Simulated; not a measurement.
**SmO: from a guess to a relaxed structure**

Aim: relax a trial structure of SmO and see where it ends.

Program: an electronic-structure code. Level of theory: DFT PBE, scalar-relativistic, plane waves, PAW; 4f electrons in the core of a trivalent norm-conserving potential. These are calculated values, not measurements.

### Step 1. The structure to begin with

It takes space group Pm-3m (No. 221, cubic). Conventional cell: a = 3.139 Å, b = 3.139 Å, c = 3.139 Å, α = 90.00°, β = 90.00°, γ = 90.00°. Around Sm (site symmetry m-3m) lie 8 O at 2.72 Å. Around O (site symmetry m-3m) lie 8 Sm at 2.72 Å.

Coordinates:

```cif
data_structure
_symmetry_space_group_name_H-M 'P 1'
_symmetry_Int_Tables_number 1
_cell_length_a 3.1393
_cell_length_b 3.1393
_cell_length_c 3.1393
_cell_angle_alpha 90.000
_cell_angle_beta 90.000
_cell_angle_gamma 90.000
_cell_volume 30.94
loop_
_atom_site_label
_atom_site_type_symbol
_atom_site_fract_x
_atom_site_fract_y
_atom_site_fract_z
_atom_site_occupancy
Sm1 Sm 0.50000 0.50000 0.50000 1
O1 O 0.00000 0.00000 0.00000 1
```

A structure generator made this guess: species swapped into a database cell of CdAu (Pm-3m, No. 221), with Sm on the Cd sites and O on the Au sites. Lengths come from tabulated atomic sizes and are only a guess.

### Step 2. Probe: one point on a coarse mesh

Input file input.yaml:

```yaml
crystal:
  lattice:
    - [3.13931263, 0.0, 0.0]
    - [0.0, 3.13931263, 0.0]
    - [0.0, 0.0, 3.13931263]
  atoms:
    - { symbol: Sm, position: [0.5, 0.5, 0.5] }
    - { symbol: O, position: [0.0, 0.0, 0.0] }
basis:
  ecutwfc: 690
kpoints:
  mp_grid: { grid: [6, 6, 6] }
hamiltonian:
  xc: pbe
  pseudopotentials:
    kind: paw
    paw: { Sm: "pseudopotentials/pbe/nc/lanthanide_3plus/Sm.nc.paw" }
scf:
  occupations: { method: gaussian, width: 0.1 }
  lower_state_search: "off"
output:
  forces: true
  stress: true
  eigenvalues: true
```

Run with:

```
$ dft run input.yaml --threads 1 --pin off --max-ram 2560MiB --backend cpu --events-out ev --progress --plain --runs-dir out
```

The program printed (excerpt; [...] marks lines left out):

```text
Warning: RAYON_NUM_THREADS=1 ignored (pool sized by the plan → 1); use --threads N
Sm: read from a norm-conserving record beside PAW files; such a site has no one-centre terms, and under a hybrid no exact exchange with its core (scaled_semilocal), whatever hamiltonian.pseudopotentials.frozen_core_exchange says
[...]
Pseudopotentials: kind: paw
Pseudopotential: Sm, nc, valence charge 11, recommended cutoff 680.284656 eV (normal), <dir>
Pseudopotential: O, paw, valence charge 6, recommended cutoff 420 eV (normal), O.paw
Functional definition: PBE
[...]
Crystal: 2 atoms, lattice volume = 30.939 Å³
Basis set: ecut = 690 eV, 1309 PW (Γ), exchange–correlation on 54×54×54 points (8 copies of the dense FFT grid, shifted against one another)
Bands: 13, of which v1, the nominal top of the filled ones, is band 9 counted from 1 (8 counted from 0)
Symmetry: 48 space group operations
Space group: Pm-3m (ITA 221), of the structure as read, at distance tolerance 3.1e-5 Å
k-points: 20 of 216
[...]
SCF iter   1: F=—  HF=-1660.535522 eV  |F-HF|=—  |Δ(HF+E_count)|=         —  Δρ=1.40e-1  dr2=6.21e0  ethr=3.10e-3  ⟨swp⟩=7.2  Hψ=1712  notcnv=0
[...]
SCF iter   7: F=-1659.428025 eV  HF=-1659.428025 eV  |F-HF|=7.48e-8  |Δ(HF+E_count)|=   7.14e-7  Δρ=1.30e-5  dr2=8.30e-8  ethr=5.88e-10  ⟨swp⟩=7.0  Hψ=1610  notcnv=0
[...]
SCF converged after 7 iterations
Free energy (F): -1659.428025 eV
[...]
E sigma→0 (E₀):  -1659.424743 eV
Entropy (-TS):   -0.006564 eV (-3.282 meV/atom)
Fermi energy:    14.785323 eV
[...]
--- Forces (eV/Å), atoms counted from 1 ---
  atom   1  Sm     0.00000000    -0.00000000     0.00000000
  atom   2  O     -0.00000000    -0.00000000    -0.00000000
[...]
--- Stress (GPa, compression-positive) ---
       -9.977138       0.000000       0.000000
       -0.000000      -9.977138       0.000000
        0.000000       0.000000      -9.977138
  P = ⅓ Tr σ = -9.9771 GPa (-99.771 kbar)
--- Band table (eV; the first three rows and the last of 20) ---
  k-point 0: bands = ["-27.2348", "-5.8791", "-5.8791", "-5.8791", "-4.4344", "11.1656", "11.1656", "11.1656", "12.7627", "12.7627", "15.1954", "20.6662", "20.6663"]
[...]
```

Wall time 2.2 s (1 thread of AMD EPYC (Zen 3), shared host); peak memory 0.28 GiB.

Read-out: pressure -10.0 GPa, largest force 0.00 eV/Å, gap on this mesh none (metal). A guess like this is first relaxed loosely on the coarse mesh.

### Step 3. Coarse relaxation

Edit input.yaml of step 2 so:

```diff
@@ -24 +24,6 @@
   eigenvalues: true
+relax:
+  adjacent_minimum: "off"
+  f_tol: 0.04
+  max_steps: 70
+  cell: { stress_tol: 0.4 }
```

Run with:

```
$ dft run input.yaml --threads 1 --pin off --max-ram 2560MiB --backend cpu --events-out ev --progress --plain --runs-dir out
```

The program printed:

```text
Warning: RAYON_NUM_THREADS=1 ignored (pool sized by the plan → 1); use --threads N
Sm: read from a norm-conserving record beside PAW files; such a site has no one-centre terms, and under a hybrid no exact exchange with its core (scaled_semilocal), whatever hamiltonian.pseudopotentials.frozen_core_exchange says
Engine: dft, x86_64-unknown-linux-gnu
Pseudopotentials: kind: paw
Pseudopotential: Sm, nc, valence charge 11, recommended cutoff 680.284656 eV (normal), <dir>
Pseudopotential: O, paw, valence charge 6, recommended cutoff 420 eV (normal), O.paw
Functional definition: PBE
  parameter kappa = 0.804
  parameter beta = 0.06672455060314922
  exchange = pbe_x(kappa = kappa, mu = beta*pi^2/3)
  correlation = pbe_c(beta = beta)
Crystal: 2 atoms, lattice volume = 30.939 Å³
Basis set: ecut = 690 eV, 1309 PW (Γ), exchange–correlation on 54×54×54 points (8 copies of the dense FFT grid, shifted against one another)
Bands: 13, of which v1, the nominal top of the filled ones, is band 9 counted from 1 (8 counted from 0)
Symmetry: 48 space group operations
Space group: Pm-3m (ITA 221), of the structure as read, at distance tolerance 3.1e-5 Å
k-points: 20 of 216
Non-local potential: Sm, projectors of the file, l = 0: 2, l = 1: 2, l = 2: 2, l = 3: 1
Non-local potential: O, projectors of the file, l = 0: 2, l = 1: 2, l = 2: 1
PAW form: soft (Blöchl's): semilocal exchange-correlation on the pseudo side does not see the compensation charge
PAW one-centre angular grid: O, 110 points (default); XC on 64 Gauss nodes
Initial density: superposition of atomic densities (chi_scale 0.1, normalization cell, long waves kept (reshape's long-wave potential 0.00 eV rms))
Initial wavefunctions: pseudopotential atomic-orbital guess
Functional: x = pbe(κ = 0.804, μ = 0.2195149727645171), c = pbe(β = 0.06672455060314922)
SCF iter   1: F=—  HF=-1660.535522 eV  |F-HF|=—  |Δ(HF+E_count)|=         —  Δρ=1.40e-1  dr2=6.21e0  ethr=3.10e-3  ⟨swp⟩=7.2  Hψ=1712  notcnv=0
preconditioner: auto → none  [insulator: Δε(μ)=0.278 eV  Ē_g=15.861 eV  σ=0.100 eV  W_gap=0.69  n_scr=6 (ndim 8)  ℏωp=25.9 eV  f_vac=0.000  D(μ)=1.74/eV (n_scr^D=18)  ε∞_Penn≈3.7]
SCF iter   2: F=—  HF=-1659.450956 eV  |F-HF|=—  |Δ(HF+E_count)|=    1.08e0  Δρ=3.15e-2  dr2=2.55e-1  ethr=3.10e-3  ⟨swp⟩=3.0  Hψ=655  notcnv=0  defer=7
SCF iter   3: F=—  HF=-1659.424657 eV  |F-HF|=—  |Δ(HF+E_count)|=   2.63e-2  Δρ=5.71e-3  dr2=5.06e-3  ethr=1.50e-3  ⟨swp⟩=2.0  Hψ=516  notcnv=0  defer=7
SCF iter   4: F=—  HF=-1659.427984 eV  |F-HF|=—  |Δ(HF+E_count)|=   3.33e-3  Δρ=1.35e-3  dr2=6.63e-4  ethr=2.98e-5  ⟨swp⟩=2.2  Hψ=398  notcnv=0  defer=7
SCF iter   5: F=—  HF=-1659.427937 eV  |F-HF|=—  |Δ(HF+E_count)|=   4.74e-5  Δρ=3.92e-4  dr2=7.23e-5  ethr=3.90e-6  ⟨swp⟩=2.4  Hψ=378  notcnv=0  defer=7
SCF iter   6: F=—  HF=-1659.428026 eV  |F-HF|=—  |Δ(HF+E_count)|=   8.94e-5  Δρ=7.83e-5  dr2=2.87e-6  ethr=4.25e-7  ⟨swp⟩=2.1  Hψ=372  notcnv=0  defer=7
SCF iter   7: F=-1659.428025 eV  HF=-1659.428025 eV  |F-HF|=7.44e-8  |Δ(HF+E_count)|=   7.14e-7  Δρ=1.30e-5  dr2=8.26e-8  ethr=5.88e-10  ⟨swp⟩=7.2  Hψ=1636  notcnv=0
SCF 1 converged in 7 iterations: F = -1659.428025 eV  dr2 = 8.26e-8
relax step   1: F+E_penalty+E_count = -1659.42802516 eV  Δ(F+E_penalty+E_count) = +0.000e0 eV  max|allowed force component| = 6.337e-29 eV/Å  Δτ_max = 0.0000 Å  P = -9.977 GPa  Ω = 30.939 Å³  (7 SCF iters, dr2 threshold 1.00e-7 eV, accepted)
Crystal: 2 atoms, lattice volume = 26.631 Å³
Basis set: ecut = 690 eV, 1045 PW (Γ), exchange–correlation on 54×54×54 points (8 copies of the dense FFT grid, shifted against one another)
Initial density: handed on by an earlier stage of this run
Initial wavefunctions: those handed on with the density
iter 1 solved again at ethr=9.75e-5 eV; its pass at ethr=3.10e-3 eV (dr2=1.66e-2 eV) is discarded
SCF iter   1: F=—  HF=-1659.483448 eV  |F-HF|=—  |Δ(HF+E_count)|=         —  Δρ=7.65e-3  dr2=1.66e-2  ethr=9.75e-5  ⟨swp⟩=1.8  Hψ=2234  notcnv=0
preconditioner: auto → none  [metal: Δε(μ)=0.090 eV  Ē_g=17.242 eV  σ=0.100 eV  W_gap=0.46  n_scr=6 (ndim 8)  ℏωp=27.9 eV  f_vac=0.000  D(μ)=1.28/eV (n_scr^D=6)]
SCF iter   2: F=—  HF=-1659.480607 eV  |F-HF|=—  |Δ(HF+E_count)|=   2.84e-3  Δρ=3.38e-3  dr2=2.22e-3  ethr=9.75e-5  ⟨swp⟩=1.4  Hψ=277  notcnv=0
SCF iter   3: F=—  HF=-1659.480562 eV  |F-HF|=—  |Δ(HF+E_count)|=   4.44e-5  Δρ=4.95e-4  dr2=3.88e-5  ethr=1.31e-5  ⟨swp⟩=2.3  Hψ=375  notcnv=0
SCF iter   4: F=—  HF=-1659.480568 eV  |F-HF|=—  |Δ(HF+E_count)|=   5.94e-6  Δρ=7.29e-5  dr2=5.78e-7  ethr=2.28e-7  ⟨swp⟩=2.4  Hψ=419  notcnv=0
iter 5 did not close the SCF: its close was put off for the readings that it lacked (scf_convergence_deferred on its scf_iter line)
SCF iter   5: F=-1659.480569 eV  HF=-1659.480569 eV  |F-HF|=3.73e-8  |Δ(HF+E_count)|=   7.07e-7  Δρ=1.55e-5  dr2=4.79e-8  ethr=3.40e-9  ⟨swp⟩=2.5  Hψ=439  notcnv=0
SCF iter   6: F=-1659.480569 eV  HF=-1659.480569 eV  |F-HF|=1.72e-9  |Δ(HF+E_count)|=   1.15e-8  Δρ=3.46e-6  dr2=2.32e-9  ethr=2.82e-10  ⟨swp⟩=4.3  Hψ=1322  notcnv=0
SCF 2 converged in 6 iterations: F = -1659.480569 eV  dr2 = 2.32e-9
relax step   2: F+E_penalty+E_count = -1659.48056897 eV  Δ(F+E_penalty+E_count) = -5.254e-2 eV  max|allowed force component| = 1.134e-30 eV/Å  Δτ_max = 0.0000 Å  P = +8.672 GPa  Ω = 26.631 Å³  energy of the carried Pulay correction = +1.134e-4 eV  (6 SCF iters, dr2 threshold 2.00e-7 eV, accepted)
Crystal: 2 atoms, lattice volume = 28.474 Å³
Basis set: ecut = 690 eV, 1189 PW (Γ), exchange–correlation on 54×54×54 points (8 copies of the dense FFT grid, shifted against one another)
iter 1 solved again at ethr=1.77e-5 eV; its pass at ethr=3.10e-3 eV (dr2=3.00e-3 eV) is discarded
SCF iter   1: F=—  HF=-1659.520143 eV  |F-HF|=—  |Δ(HF+E_count)|=         —  Δρ=3.25e-3  dr2=2.99e-3  ethr=1.77e-5  ⟨swp⟩=2.8  Hψ=2250  notcnv=0
preconditioner: auto → none  [metal: Δε(μ)=0.086 eV  Ē_g=16.868 eV  σ=0.100 eV  W_gap=0.43  n_scr=6 (ndim 8)  ℏωp=27.0 eV  f_vac=0.000  D(μ)=1.22/eV (n_scr^D=6)]
SCF iter   2: F=—  HF=-1659.519725 eV  |F-HF|=—  |Δ(HF+E_count)|=   4.18e-4  Δρ=1.52e-3  dr2=4.77e-4  ethr=1.76e-5  ⟨swp⟩=1.1  Hψ=262  notcnv=0
SCF iter   3: F=—  HF=-1659.519752 eV  |F-HF|=—  |Δ(HF+E_count)|=   2.71e-5  Δρ=2.07e-4  dr2=9.17e-6  ethr=2.81e-6  ⟨swp⟩=2.5  Hψ=412  notcnv=0
SCF iter   4: F=—  HF=-1659.519777 eV  |F-HF|=—  |Δ(HF+E_count)|=   2.46e-5  Δρ=3.08e-5  dr2=1.09e-7  ethr=5.39e-8  ⟨swp⟩=2.4  Hψ=429  notcnv=0
iter 5 did not close the SCF: its close was put off for the readings that it lacked (scf_convergence_deferred on its scf_iter line)
SCF iter   5: F=-1659.519777 eV  HF=-1659.519777 eV  |F-HF|=8.69e-9  |Δ(HF+E_count)|=   1.61e-7  Δρ=6.48e-6  dr2=1.16e-8  ethr=6.40e-10  ⟨swp⟩=2.5  Hψ=455  notcnv=0
SCF iter   6: F=-1659.519777 eV  HF=-1659.519777 eV  |F-HF|=2.91e-11  |Δ(HF+E_count)|=   1.26e-9  Δρ=5.63e-7  dr2=4.64e-11  ethr=6.84e-11  ⟨swp⟩=3.9  Hψ=1162  notcnv=0
SCF 3 converged in 6 iterations: F = -1659.519777 eV  dr2 = 4.64e-11
relax step   3: F+E_penalty+E_count = -1659.51977699 eV  Δ(F+E_penalty+E_count) = -3.921e-2 eV  max|allowed force component| = 1.233e-30 eV/Å  Δτ_max = 0.0000 Å  P = -1.248 GPa  Ω = 28.474 Å³  energy of the carried Pulay correction = +6.285e-5 eV  (6 SCF iters, dr2 threshold 2.00e-7 eV, accepted)
Crystal: 2 atoms, lattice volume = 28.208 Å³
iter 1 solved again at ethr=5.05e-7 eV; its pass at ethr=3.10e-3 eV (dr2=8.58e-5 eV) is discarded
SCF iter   1: F=—  HF=-1659.520852 eV  |F-HF|=—  |Δ(HF+E_count)|=         —  Δρ=4.77e-4  dr2=6.99e-5  ethr=5.05e-7  ⟨swp⟩=3.0  Hψ=2107  notcnv=0
preconditioner: auto → none  [metal: Δε(μ)=0.085 eV  Ē_g=16.906 eV  σ=0.100 eV  W_gap=0.43  n_scr=6 (ndim 8)  ℏωp=27.1 eV  f_vac=0.000  D(μ)=1.23/eV (n_scr^D=6)]
SCF iter   2: F=—  HF=-1659.520854 eV  |F-HF|=—  |Δ(HF+E_count)|=   1.97e-6  Δρ=2.14e-4  dr2=9.43e-6  ethr=4.11e-7  ⟨swp⟩=1.1  Hψ=263  notcnv=0
iter 3 did not close the SCF: its close was put off for the readings that it lacked (scf_convergence_deferred on its scf_iter line)
SCF iter   3: F=-1659.520854 eV  HF=-1659.520854 eV  |F-HF|=8.86e-8  |Δ(HF+E_count)|=   7.82e-8  Δρ=2.98e-5  dr2=1.47e-7  ethr=5.55e-8  ⟨swp⟩=2.3  Hψ=394  notcnv=0
iter 4 did not close the SCF: its close was put off for the readings that it lacked (scf_convergence_deferred on its scf_iter line)
SCF iter   4: F=-1659.520854 eV  HF=-1659.520854 eV  |F-HF|=2.20e-9  |Δ(HF+E_count)|=   9.69e-8  Δρ=4.99e-6  dr2=4.59e-9  ethr=8.63e-10  ⟨swp⟩=2.4  Hψ=432  notcnv=0
iter 5 did not close the SCF: its close was put off for the readings that it lacked (scf_convergence_deferred on its scf_iter line)
SCF iter   5: F=-1659.520854 eV  HF=-1659.520854 eV  |F-HF|=5.68e-12  |Δ(HF+E_count)|=   3.74e-9  Δρ=3.40e-7  dr2=1.51e-11  ethr=2.70e-11  ⟨swp⟩=2.5  Hψ=426  notcnv=0
SCF iter   6: F=-1659.520854 eV  HF=-1659.520854 eV  |F-HF|=4.55e-13  |Δ(HF+E_count)|=  1.52e-11  Δρ=4.17e-8  dr2=4.77e-13  ethr=1.00e-12  ⟨swp⟩=2.6  Hψ=921  notcnv=0
SCF 4 converged in 6 iterations: F = -1659.520854 eV  dr2 = 4.77e-13
relax step   4: F+E_penalty+E_count = -1659.52085373 eV  Δ(F+E_penalty+E_count) = -1.077e-3 eV  max|allowed force component| = 6.903e-31 eV/Å  Δτ_max = 0.0000 Å  P = -0.026 GPa  Ω = 28.208 Å³  energy of the carried Pulay correction = +6.997e-5 eV  (6 SCF iters, dr2 threshold 2.00e-7 eV, accepted)
Initial wavefunctions: pseudopotential atomic-orbital guess (no wavefunctions were taken with the density)
iter 1 solved again at ethr=3.61e-8 eV; its pass at ethr=3.10e-3 eV (dr2=6.13e-6 eV) is discarded
SCF iter   1: F=—  HF=-1659.520801 eV  |F-HF|=—  |Δ(HF+E_count)|=         —  Δρ=1.70e-5  dr2=4.42e-9  ethr=3.61e-8  ⟨swp⟩=5.6  Hψ=2799  notcnv=0
preconditioner: auto → none  [metal: Δε(μ)=0.086 eV  Ē_g=16.909 eV  σ=0.100 eV  W_gap=0.43  n_scr=6 (ndim 8)  ℏωp=27.1 eV  f_vac=0.000  D(μ)=1.23/eV (n_scr^D=6)]
SCF iter   2: F=—  HF=-1659.520817 eV  |F-HF|=—  |Δ(HF+E_count)|=   1.53e-5  Δρ=8.96e-6  dr2=1.25e-9  ethr=2.60e-11  ⟨swp⟩=3.2  Hψ=567  notcnv=0
iter 3 did not close the SCF: its close was put off for the readings that it lacked (scf_convergence_deferred on its scf_iter line)
SCF iter   3: F=-1659.520817 eV  HF=-1659.520817 eV  |F-HF|=2.25e-11  |Δ(HF+E_count)|=   2.17e-8  Δρ=4.40e-7  dr2=1.15e-11  ethr=7.34e-12  ⟨swp⟩=2.1  Hψ=419  notcnv=0
iter 4 did not close the SCF: its close was put off for the readings that it lacked (scf_convergence_deferred on its scf_iter line)
SCF iter   4: F=-1659.520817 eV  HF=-1659.520817 eV  |F-HF|=5.00e-12  |Δ(HF+E_count)|=  2.18e-11  Δρ=1.71e-7  dr2=1.19e-12  ethr=1.00e-12  ⟨swp⟩=1.1  Hψ=264  notcnv=0
iter 5 did not close the SCF: its close was put off for the readings that it lacked (scf_convergence_deferred on its scf_iter line)
SCF iter   5: F=-1659.520817 eV  HF=-1659.520817 eV  |F-HF|=4.55e-13  |Δ(HF+E_count)|=  5.46e-12  Δρ=3.47e-8  dr2=4.72e-14  ethr=1.00e-12  ⟨swp⟩=1.4  Hψ=268  notcnv=0
iter 6 did not close the SCF: its close was put off for the readings that it lacked (scf_convergence_deferred on its scf_iter line)
SCF iter   6: F=-1659.520817 eV  HF=-1659.520817 eV  |F-HF|=0.00e0  |Δ(HF+E_count)|=  4.55e-13  Δρ=5.29e-9  dr2=1.64e-15  ethr=1.00e-12  ⟨swp⟩=1.8  Hψ=288  notcnv=0
SCF iter   7: F=-1659.520817 eV  HF=-1659.520817 eV  |F-HF|=6.82e-13  |Δ(HF+E_count)|=  2.27e-13  Δρ=1.79e-9  dr2=3.03e-16  ethr=1.00e-12  ⟨swp⟩=2.9  Hψ=856  notcnv=0
SCF 5 converged in 7 iterations: F = -1659.520817 eV  dr2 = 3.03e-16
relax step   5: F+E_penalty+E_count = -1659.52081679 eV  Δ(F+E_penalty+E_count) = +3.694e-5 eV  max|allowed force component| = 2.712e-30 eV/Å  Δτ_max = 0.0000 Å  P = -0.027 GPa  Ω = 28.208 Å³  stress off target by 2.68e-2 GPa  SCF on the basis re-selected at this cell (its energy is not comparable with the rows above)  (7 SCF iters)
basis re-selected at this cell: Δ(F+E_penalty+E_count) = +3.694e-5 eV, ΔP = -0.001 GPa vs the last step (what re-selecting the basis moved, of the pressure what is left beyond the Pulay correction that the steps carried, after the strain that the cell walked since its last selection, with what the two solves' SCF thresholds leave and, on support functions, any second-order correction that the steps lacked; it is no measure of the basis error at this ecutwfc). This SCF's stress stands 2.68e-2 GPa from its target on what of the cell is left free (relax.cell.stress_tol is 4.00e-1 GPa) and its largest allowed force component is 2.71e-30 eV/Å (relax.f_tol is 4.00e-2 eV/Å): within both
SCF converged after 7 iterations
Free energy (F): -1659.520817 eV
Harris-Foulkes:  -1659.520817 eV  (|F-HF|=6.82e-13)
Internal energy: -1659.514680 eV  (E = F + TS)
E sigma→0 (E₀):  -1659.517748 eV
Entropy (-TS):   -0.006137 eV (-3.069 meV/atom)
Fermi energy:    16.377235 eV
--- Per-component energies (eV) ---
  E_band       = -2.420523
  E_kinetic    = 439.536775
  E_local      = -537.454473  (includes V_loc(G=0)·N_el)
  E_nonlocal   = 81.031165
  E_hartree    = 167.340395
  E_xc         = -348.377996
  E_vxc        = -285.058741  (∫ρ·V_xc dr)
  E_paw        = -157.636625  (= ΣΔE_a)
  E_vpaw       = -35.156306  (= ΣTr[D̂ρ^β])
  E_aug_tail   = 0.000266  (compensation charges beyond the density's cutoff)
  E_ewald      = -1303.954187
  E_smearing   = -0.006137  (= −TS)
  E_closure    = -0.000000  (closes the sum)
  Σ components = -1659.520817   (vs F -1659.520817, Δ=0.00e0)
--- Forces (eV/Å), atoms counted from 1 ---
  atom   1  Sm     0.00000000     0.00000000     0.00000000
  atom   2  O     -0.00000000    -0.00000000     0.00000000
  max |Σ_I F_I| component: 5.09e-30 eV/Å
--- Stress (GPa, compression-positive) ---
       -0.026813       0.000000      -0.000000
        0.000000      -0.026813       0.000000
       -0.000000       0.000000      -0.026813
  P = ⅓ Tr σ = -0.0268 GPa (-0.268 kbar)
--- Band table (eV; the first three rows and the last of 20) ---
  k-point 0: bands = ["-25.5919", "-4.0427", "-4.0427", "-4.0427", "-3.2841", "12.5641", "12.5641", "12.5641", "14.0739", "14.0739", "17.5886", "22.8504", "22.8504"]
  k-point 1: bands = ["-25.5321", "-5.1295", "-3.9813", "-3.9813", "-2.5440", "11.4055", "12.3527", "12.3527", "14.3129", "15.6297", "18.8341", "22.4074", "22.4074"]
  k-point 2: bands = ["-25.4094", "-6.3674", "-3.8549", "-3.8549", "-1.8948", "9.9023", "11.9090", "11.9090", "14.8608", "18.4638", "21.6154", "21.8051", "21.8051"]
  k-point 19: bands = ["-24.8993", "-5.4359", "-5.4359", "-5.4359", "-2.4624", "9.0708", "9.0708", "9.0708", "20.7086", "20.7086", "20.7086", "26.1750", "26.1750"]
--- Relaxed structure (4 steps of the walk, 4 accepted, 1 SCFs on fresh bases) ---
  F+E_penalty+E_count = -1659.52081679 eV   max|allowed force component| = 2.712e-30 eV/Å   (the final SCF, on the basis selected at the relaxed cell)
  cell:  # Å, volume = 28.2078 Å³
    - [3.044081863222451, 1.79753461476142e-33, 3.209883240645396e-35]
    - [2.5679065925163146e-33, 3.044081863222451, 0.0]
    - [-2.2469182684517753e-34, 0.0, 3.044081863222451]
  atoms:
    - { symbol: Sm, position: [0.5, 0.5, 0.5] }
    - { symbol: O, position: [-6.9528615365697135e-34, -1.2269755652765407e-34, 8.17983710184593e-35] }
```

It took 13 s on 1 thread of AMD EPYC (Zen 3), shared host; peak memory 0.3 GiB.

Step by step:

```
step  E - E(step 1) (eV/cell)  largest force component (eV/Å)  pressure (GPa)  volume (Å³)
   1                   0.0000                          0.0000           -9.98        30.94
   2                  -0.0525                          0.0000            8.67        26.63
   3                  -0.0918                          0.0000           -1.25        28.47
   4                  -0.0928                          0.0000           -0.03        28.21
   5                  -0.0928                          0.0000           -0.03        28.21
```

Step 1 is the start. Step 5 repeats the geometry before it on a plane-wave basis chosen anew for that cell, so its energy need not be comparable with the rows above.

|  | before | after | change |
| --- | --- | --- | --- |
| a (Å) | 3.139 | 3.044 | -3.0 % |
| b (Å) | 3.139 | 3.044 | -3.0 % |
| c (Å) | 3.139 | 3.044 | -3.0 % |
| volume (Å³/atom) | 15.47 | 14.10 | -8.8 % |
| shortest distance (Å) | 2.719 | 2.636 | -3.0 % |
| space group (0.01 Å) | Pm-3m | Pm-3m | same |

The run keeps the 48 symmetry operations of the start, so it could not have lowered the symmetry.

(Continued in part 2 of 2.)
